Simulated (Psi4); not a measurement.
# C2HClFIn (SMILES C#[C][In]([F])[Cl]) at OMP2/def2-SVP (core potential, density fitting for correlation)

What is the energy change on altering one bond length of C2HClFIn at OMP2/def2-SVP (core potential, density fitting for correlation)? 

The calculation is run with Psi4 1.11.

4 further runs of the same task are left out: 1 that didn't finish, 3 set aside as unsound or not needed. Runs told in other sessions of the task aren't counted.

## 1. The system as given

C2HClFIn has 6 atoms, charge 0, and is taken as a singlet. As SMILES, `C#[C][In]([F])[Cl]`. Geometry: relaxed at PBE0-D4/def2-TZVP.

Bond lengths: C1–C2 1.206 Å, C2–In3 2.048 Å, In3–F4 1.933 Å, In3–Cl5 2.293 Å, C1–H6 1.067 Å. Angles: C1–C2–In3 179.4°, C2–In3–F4 120.7°, C2–In3–Cl5 127.6°, F4–In3–Cl5 111.7°, C2–C1–H6 179.8°.

## 2. A single-point energy at OMP2/def2-SVP (core potential, density fitting for correlation)

Input file job.in:

```
memory 2200 mb

molecule geom {
  C      1.088300     0.340300     1.700800
  C      0.438900     0.120100     0.708700
  In    -0.655800    -0.235700    -0.984700
  F     -1.773600    -1.806600    -1.123700
  Cl    -0.759200     1.049500    -2.880900
  H      1.661500     0.532400     2.579900
  symmetry c1
  no_reorient
  no_com
}

set {
  basis           def2-SVP
  puream          true
  e_convergence   1e-09
  d_convergence   1e-08
  scf_type        pk
  num_frozen_docc 12
}

e_tot, wfn = energy("omp2", return_wfn=True)
```

Launch:

```sh
psi4 -i job.in -o job.out -n 1
```

job.out:

```text
[...]
    !!!  WARNING: ECP capability is in beta. Please check occupations closely.  !!!
[...]
  Running in c1 symmetry.
[...]
  Nuclear repulsion =  274.588230394353843
[...]
  Multiplicity = 1
[...]
  Nalpha       = 30
  Nbeta        = 30
[...]
    Number of basis functions: 91
[...]
   @RHF iter   1:  -824.06277048300558   -2.14927e+00   5.73198e-03 DIIS/ADIIS
[...]
   @RHF iter  13:  -824.19385661999149   -6.82121e-12   6.88455e-09 DIIS
[...]
    Orbital Energies [Eh]
    ---------------------
    Doubly Occupied:
       1A   -104.785943     2A    -26.215500     3A    -11.273298
       4A    -11.253912     5A    -10.548319     6A     -8.022799
       7A     -8.020432     8A     -8.020259     9A     -5.450146
      10A     -3.712538    11A     -3.706489    12A     -3.704204
      13A     -1.467760    14A     -1.126166    15A     -1.104380
      16A     -1.097250    17A     -1.095093    18A     -1.090439
      19A     -1.038977    20A     -1.028438    21A     -0.752516
      22A     -0.639275    23A     -0.587978    24A     -0.580196
      25A     -0.562437    26A     -0.499841    27A     -0.466372
      28A     -0.460724    29A     -0.431441    30A     -0.429636
[...]
  @RHF Final Energy:  -824.19385661999149
   => Energetics <=
    Nuclear Repulsion Energy =            274.5882303943538432
    One-Electron Energy =               -1759.2186597789491316
    Two-Electron Energy =                 660.4365727646038522
    Total Energy =                       -824.1938566199914931
[...]
 Multipole Moments:
 ------------------------------------------------------------------------------------
     Multipole            Electronic (a.u.)      Nuclear  (a.u.)        Total (a.u.)
 ------------------------------------------------------------------------------------
 L = 1.  Multiply by 2.5417464519 to convert [e a0] to [Debye]
 Dipole X            :         60.9938396          -60.1233374            0.8705021
 Dipole Y            :          0.6737723           -0.1375721            0.5362002
 Dipole Z            :        119.5560042         -118.5432757            1.0127284
 Magnitude           :                                                    1.4390634
[...]
	Warning: cc_lambda option is changed to TRUE
	For this residual convergence, default PCG convergence is:     1.00e-07
[...]
	DF-MP2 Total Energy (a.u.)         :  -824.83649379415033
[...]
	DF-MP2 Total Energy (a.u.)         :  -824.84794930035298
[...]
	DF-OMP2 Total Energy (a.u.)        :  -824.84794930033820
[...]
```

Wall time 41 s (1 thread of Intel Xeon 6975P-C (Granite Rapids), shared host); peak memory 0.34 GiB.

## 3. The distorted shape, same level

Input file c2hclfin.xyz:

```xyz
6
C2HClFIn
C      1.119318    -0.045235     2.269623
C      0.469918    -0.265435     1.277523
In    -0.624782    -0.621235    -0.415877
F     -1.742582    -2.192135    -0.554877
Cl    -0.759200     1.049500    -2.880900
H      1.692518     0.146865     3.148723
```

Input file c2hclfin_ase.py:

```python
import numpy as np
from ase.calculators.psi4 import Psi4
from ase.io import read

mol = read('c2hclfin.xyz')
calc = Psi4(atoms=mol, method='omp2', basis='def2-SVP', memory='2200MB', num_threads=1, charge=0, multiplicity=1, label='c2hclfin', reference='rhf')
calc.psi4.set_options({'puream': True, 'e_convergence': 1e-09, 'd_convergence': 1e-08, 'scf_type': 'pk', 'num_frozen_docc': 12})
mol.calc = calc

print(f'energy: {mol.get_potential_energy():.6f} eV')
```

Launch:

```sh
python c2hclfin_ase.py
```

c2hclfin.dat:

```text
[...]
    !!!  WARNING: ECP capability is in beta. Please check occupations closely.  !!!
[...]
  Running in c1 symmetry.
[...]
  Nuclear repulsion =  248.938446878480789
[...]
  Multiplicity = 1
[...]
  Nalpha       = 30
  Nbeta        = 30
[...]
    Number of basis functions: 91
[...]
   @RHF iter   1:  -823.96869624848648   -2.31498e+00   6.05774e-03 ADIIS/DIIS
[...]
   @RHF iter  14:  -824.13591729448819   -6.13909e-12   7.50475e-09 DIIS
[...]
    Orbital Energies [Eh]
    ---------------------
    Doubly Occupied:
       1A   -104.737235     2A    -26.244487     3A    -11.295804
       4A    -11.276727     5A    -10.494331     6A     -7.968695
       7A     -7.966698     8A     -7.966652     9A     -5.487431
      10A     -3.749869    11A     -3.742514    12A     -3.741439
      13A     -1.493926    14A     -1.140004    15A     -1.131849
      16A     -1.131035    17A     -1.129613    18A     -1.121577
      19A     -1.049242    20A     -0.987763    21A     -0.771030
      22A     -0.656864    23A     -0.608665    24A     -0.605692
      25A     -0.582142    26A     -0.452936    27A     -0.452104
      28A     -0.411154    29A     -0.403484    30A     -0.402687
[...]
  @RHF Final Energy:  -824.13591729448819
   => Energetics <=
    Nuclear Repulsion Energy =            248.9384468784807893
    One-Electron Energy =               -1707.7414274682255382
    Two-Electron Energy =                 634.6670632952565256
    Total Energy =                       -824.1359172944881948
[...]
 Multipole Moments:
 ------------------------------------------------------------------------------------
     Multipole            Electronic (a.u.)      Nuclear  (a.u.)        Total (a.u.)
 ------------------------------------------------------------------------------------
 L = 1.  Multiply by 2.5417464519 to convert [e a0] to [Debye]
 Dipole X            :         -6.1239262            7.1175228            0.9935966
 Dipole Y            :        -15.3688049           15.2669664           -0.1018385
 Dipole Z            :          8.1401165           -6.0443209            2.0957956
 Magnitude           :                                                    2.3216297
[...]
	Warning: cc_lambda option is changed to TRUE
	For this residual convergence, default PCG convergence is:     1.00e-07
[...]
	DF-MP2 Total Energy (a.u.)         :  -824.77878838059576
[...]
	DF-MP2 Total Energy (a.u.)         :  -824.79193509255856
[...]
	DF-OMP2 Total Energy (a.u.)        :  -824.79193509253059
[...]
```

The script printed:

```text
energy: -22443.731736 eV
```

Run time: 44 s. Hardware: 1 thread of Intel Xeon 6975P-C (Granite Rapids), shared host; peak memory 0.34 GiB.

## 4. Results

At OMP2/def2-SVP (core potential, density fitting for correlation), 12 core orbitals frozen:

| quantity | value |
| --- | --- |
| first shape: total energy | -824.84795 Eh |
| first shape: HOMO energy (Hartree–Fock orbitals) | -11.69 eV |
| first shape: LUMO energy (Hartree–Fock orbitals) | 0.90 eV |
| first shape: HOMO–LUMO gap (Hartree–Fock orbitals) | 12.60 eV |
| first shape: correlation energy (12 core orbitals frozen) | -654.1 mEh |
| distorted shape: total energy | -824.79194 Eh |
| distorted shape: HOMO energy (Hartree–Fock orbitals) | -10.96 eV |
| distorted shape: LUMO energy (Hartree–Fock orbitals) | -0.37 eV |
| distorted shape: HOMO–LUMO gap (Hartree–Fock orbitals) | 10.59 eV |
| distorted shape: correlation energy (12 core orbitals frozen) | -656.0 mEh |
| energy change with the In3–Cl5 bond stretched from 2.293 to 2.981 Å | 1.524 eV |

**Reading.** With the In3–Cl5 bond stretched from 2.293 to 2.981 Å the energy rises by 1.52 eV (35 kcal/mol). The first shape isn't relaxed at this level, so the change isn't measured from a minimum.
